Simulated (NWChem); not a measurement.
**Atomisation of DMAc (C4H9NO)**

```
N
C 1 1.3725
O 2 1.2171 1 121.85
C 1 1.4380 2 125.34 3 179.32
H 4 1.0949 1 111.51 2 0.98
H 4 1.1051 5 107.84 1 -122.13
H 4 1.1052 5 107.86 6 -115.65
C 1 1.4417 2 118.82 3 0.09
H 8 1.0963 1 108.25 2 -0.28
H 8 1.1041 9 109.32 1 120.97
H 8 1.1042 9 109.30 10 118.04
C 2 1.5155 3 120.67 9 -179.96
H 12 1.0957 2 106.97 3 1.02
H 12 1.1006 13 108.94 2 -121.45
H 12 1.1008 13 108.83 14 -117.45
```
Charge 0, spin multiplicity 1.

Everything below was run with NWChem. The geometry was optimised at PBE0/def2-SVP, with no frequency check, so it may be a saddle point. It is one conformer; others weren't searched.

Basis set: def2-SVP. The atomisation energy is electronic alone: no zero-point, thermal, spin-orbit or counterpoise terms. No value is extrapolated to the basis-set limit. Free atoms are single determinants with multiplicities C 3, N 4, O 3, H 2. Correlated methods freeze the same cores in atoms and molecule, 6 orbitals in all.

No SCF solution was tested for a lower state. Open-shell Hartree-Fock references start from PBE0 orbitals.

**Question.** For the atomisation energy, PBE0 gives 1466.8 kcal/mol and LC-wPBE (omega 0.3 per bohr) gives 1477.9 kcal/mol. What do MP2, r2SCAN, CAM-B3LYP give?

**Answer.** MP2: 1397.6 kcal/mol; r2SCAN: 1460.8 kcal/mol; CAM-B3LYP: 1463.4 kcal/mol.
